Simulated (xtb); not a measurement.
**C2H3BF3N (B(CNMe)F3) at GFN0-xTB**

Aim: the energy change on altering one bond length of C2H3BF3N (B(CNMe)F3) at GFN0-xTB, from 2 runs. 

Program for the calculation: xtb 6.7.1.

16 further runs of the same task are left out: 16 set aside as unsound or not needed.

**1. The system as given**

The species is C2H3BF3N (10 atoms), meant as a singlet with charge 0. As SMILES, `C[N+]#[C-]->B(F)(F)F`. The coordinates come from a GFN2-xTB relaxation.

Bond lengths: B1–C2 1.735 Å, C2–N3 1.151 Å, N3–C4 1.384 Å, B1–F8 1.357 Å, B1–F9 1.339 Å, B1–F10 1.362 Å, C4–H5 1.091 Å, C4–H6 1.091 Å, C4–H7 1.091 Å. Some angles: B1–C2–N3 145.8°, C2–B1–F8 101.3°, C2–B1–F9 111.9°, C2–B1–F10 98.9°, F8–B1–F9 115.0°, F8–B1–F10 112.8°, F9–B1–F10 114.8°, C2–N3–C4 179.5°, N3–C4–H5 109.2°, N3–C4–H6 109.5°.

**2. Energy and gradient at GFN0-xTB**

File struc.xyz:

```xyz
10
C2H3BF3N
B     -0.01074000     0.04627000    -2.09149000
C     -0.21511000     0.55914000    -0.44709000
N     -0.10393000     0.26848000     0.66102000
C      0.02152000    -0.07147000     1.99651000
H     -0.97153000    -0.20548000     2.42769000
H      0.55161000     0.72154000     2.52550000
H      0.58338000    -1.00391000     2.06890000
F      1.33999000    -0.05578000    -2.17185000
F     -0.56657000     0.90581000    -2.95549000
F     -0.62861000    -1.16461000    -2.01371000
```

Run with:

```bash
xtb struc.xyz --gfn 0 --grad > run.log 2> xtb.err
```

Log:

```text
* xtb version 6.7.1
[...]
          :  # basis functions                  34          :
[...]
          :  # electrons                        40          :
[...]
 Zeroth order Hamiltonian       ...        0 min,  0.000 sec ( 15.125%)
[...]
         ::                     SUMMARY                     ::
         :::::::::::::::::::::::::::::::::::::::::::::::::::::
         :: total energy             -21.880471144085 Eh    ::
         :: gradient norm              0.076402537758 Eh/a0 ::
         :: HOMO-LUMO gap              4.757986134342 eV    ::
         ::.................................................::
         :: H0 energy                -21.967598520663 Eh    ::
         :: repulsion energy           0.234434478515 Eh    ::
         :: electrostat energy        -0.087467908510 Eh    ::
         :: -> Gsolv                   0.000000000000 Eh    ::
         ::    -> Gsasa                0.000000000000 Eh    ::
         ::    -> Gshift               0.000000000000 Eh    ::
         :: dispersion energy         -0.002324844049 Eh    ::
         :: short-range corr.         -0.057514349379 Eh    ::
         :: add. restraining           0.000000000000 Eh    ::
         :: total charge               0.000000000000 e     ::
         :::::::::::::::::::::::::::::::::::::::::::::::::::::
[...]
        20        2.0000           -0.4355062             -11.8507 (HOMO)
        21                         -0.2606534              -7.0927 (LUMO)
[...]
     #   Z          covCN         q      C6AA      α(0)
     1   5 B        3.015     0.209    31.027     9.067
     2   6 C        1.765     0.483    21.575     7.501
     3   7 N        1.820    -0.714    41.776     9.612
     4   6 C        3.685     0.163    20.304     6.525
     5   1 H        0.924     0.116     1.646     2.006
     6   1 H        0.924     0.114     1.659     2.014
     7   1 H        0.924     0.122     1.594     1.974
     8   9 F        0.722    -0.164    10.926     3.808
     9   9 F        0.722    -0.167    10.954     3.813
    10   9 F        0.723    -0.163    10.917     3.807
[...]
     #   Z sym  total        # sym  WBO       # sym  WBO       # sym  WBO
 ---------------------------------------------------------------------------
     1   5 B    2.956 --     9 F    0.806     8 F    0.776    10 F    0.768
                             2 C    0.572
     2   6 C    3.497 --     3 N    2.736     1 B    0.572
     3   7 N    3.760 --     2 C    2.736     4 C    0.976
     4   6 C    3.931 --     3 N    0.976     6 H    0.964     5 H    0.964
                             7 H    0.961
     5   1 H    0.987 --     4 C    0.964
     6   1 H    0.987 --     4 C    0.964
     7   1 H    0.988 --     4 C    0.961
     8   9 F    0.843 --     1 B    0.776
     9   9 F    0.858 --     1 B    0.806
    10   9 F    0.840 --     1 B    0.768
 ---------------------------------------------------------------------------
[...]
          | TOTAL ENERGY              -21.880471144085 Eh   |
          | GRADIENT NORM               0.076402537758 Eh/α |
          | HOMO-LUMO GAP               4.757986134342 eV   |
           -------------------------------------------------
[...]
```

Standard error:

```text
normal termination of xtb
```

Run time: 0.039 s. Hardware: 1 thread of Intel Xeon Platinum 8375C at 2.90GHz (Ice Lake), shared host.

**3. The distorted shape, same level**

File input.xyz:

```xyz
10

B     -0.02742     0.08986    -2.25768
C     -0.23178     0.60273    -0.61328
N     -0.10393     0.26848     0.66102
C      0.02152    -0.07147     1.99651
H     -0.97153    -0.20548     2.42769
H      0.55161     0.72154     2.52550
H      0.58338    -1.00391     2.06890
F      1.32332    -0.01219    -2.33804
F     -0.58324     0.94940    -3.12168
F     -0.64528    -1.12102    -2.17990
```

Run with:

```bash
xtb --json --gfn 0 --grad -- input.xyz > input.out
```

Log:

```text
* xtb version 6.7.1
[...]
          :  # basis functions                  34          :
[...]
          :  # electrons                        40          :
[...]
 Zeroth order Hamiltonian       ...        0 min,  0.000 sec ( 16.069%)
[...]
         ::                     SUMMARY                     ::
         :::::::::::::::::::::::::::::::::::::::::::::::::::::
         :: total energy             -21.834520238383 Eh    ::
         :: gradient norm              0.307162591312 Eh/a0 ::
         :: HOMO-LUMO gap              3.522351118473 eV    ::
         ::.................................................::
         :: H0 energy                -21.857381604561 Eh    ::
         :: repulsion energy           0.170693630702 Eh    ::
         :: electrostat energy        -0.084106876685 Eh    ::
         :: -> Gsolv                   0.000000000000 Eh    ::
         ::    -> Gsasa                0.000000000000 Eh    ::
         ::    -> Gshift               0.000000000000 Eh    ::
         :: dispersion energy         -0.002268349705 Eh    ::
         :: short-range corr.         -0.061457038134 Eh    ::
         :: add. restraining           0.000000000000 Eh    ::
         :: total charge               0.000000000000 e     ::
         :::::::::::::::::::::::::::::::::::::::::::::::::::::
[...]
        20        2.0000           -0.4380701             -11.9205 (HOMO)
        21                         -0.3086261              -8.3981 (LUMO)
[...]
     #   Z          covCN         q      C6AA      α(0)
     1   5 B        3.015     0.212    30.955     9.056
     2   6 C        1.763     0.419    22.673     7.690
     3   7 N        1.820    -0.646    39.155     9.306
     4   6 C        3.683     0.154    20.457     6.550
     5   1 H        0.924     0.116     1.644     2.005
     6   1 H        0.924     0.115     1.656     2.012
     7   1 H        0.924     0.122     1.596     1.976
     8   9 F        0.722    -0.163    10.921     3.808
     9   9 F        0.722    -0.166    10.944     3.812
    10   9 F        0.723    -0.163    10.913     3.806
[...]
     #   Z sym  total        # sym  WBO       # sym  WBO       # sym  WBO
 ---------------------------------------------------------------------------
     1   5 B    2.938 --     9 F    0.812     8 F    0.781    10 F    0.773
                             2 C    0.537
     2   6 C    3.361 --     3 N    2.584     1 B    0.537
     3   7 N    3.623 --     2 C    2.584     4 C    0.967
     4   6 C    3.915 --     3 N    0.967     6 H    0.958     5 H    0.958
                             7 H    0.955
     5   1 H    0.989 --     4 C    0.958
     6   1 H    0.990 --     4 C    0.958
     7   1 H    0.990 --     4 C    0.955
     8   9 F    0.860 --     1 B    0.781
     9   9 F    0.867 --     1 B    0.812
    10   9 F    0.861 --     1 B    0.773
 ---------------------------------------------------------------------------
[...]
          | TOTAL ENERGY              -21.834520238383 Eh   |
          | GRADIENT NORM               0.307162591312 Eh/α |
          | HOMO-LUMO GAP               3.522351118473 eV   |
           -------------------------------------------------
[...]
```

Standard error:

```text
normal termination of xtb
```

It took 0.038 s on 1 thread of Intel Xeon Platinum 8375C at 2.90GHz (Ice Lake), shared host.

**4. Summary of results**

Level: GFN0-xTB.

| quantity | value |
| --- | --- |
| first shape: total energy | -21.88047 Eh |
| first shape: dipole moment | 10.00 D |
| first shape: HOMO energy | -11.85 eV |
| first shape: LUMO energy | -7.09 eV |
| first shape: HOMO–LUMO gap | 4.76 eV |
| first shape: dispersion energy | -6.10 kJ/mol |
| first shape: largest force on an atom | 2.930 eV/Å |
| first shape: mean polarisability (D4 model) | 50.1 bohr³ |
| distorted shape: total energy | -21.83452 Eh |
| distorted shape: dipole moment | 9.15 D |
| distorted shape: HOMO energy | -11.92 eV |
| distorted shape: LUMO energy | -8.40 eV |
| distorted shape: HOMO–LUMO gap | 3.52 eV |
| distorted shape: dispersion energy | -5.96 kJ/mol |
| distorted shape: largest force on an atom | 11.338 eV/Å |
| distorted shape: mean polarisability (D4 model) | 50.0 bohr³ |
| energy change with the C2–N3 bond stretched from 1.151 to 1.324 Å | 1.250 eV |

**Reading.** With the C2–N3 bond stretched from 1.151 to 1.324 Å the energy rises by 1.25 eV (121 kJ/mol). The first shape isn't relaxed at this level, so the change isn't measured from a minimum. The largest force (first shape) is 2.93 eV/Å: the shape isn't a stationary point for this species at this level.
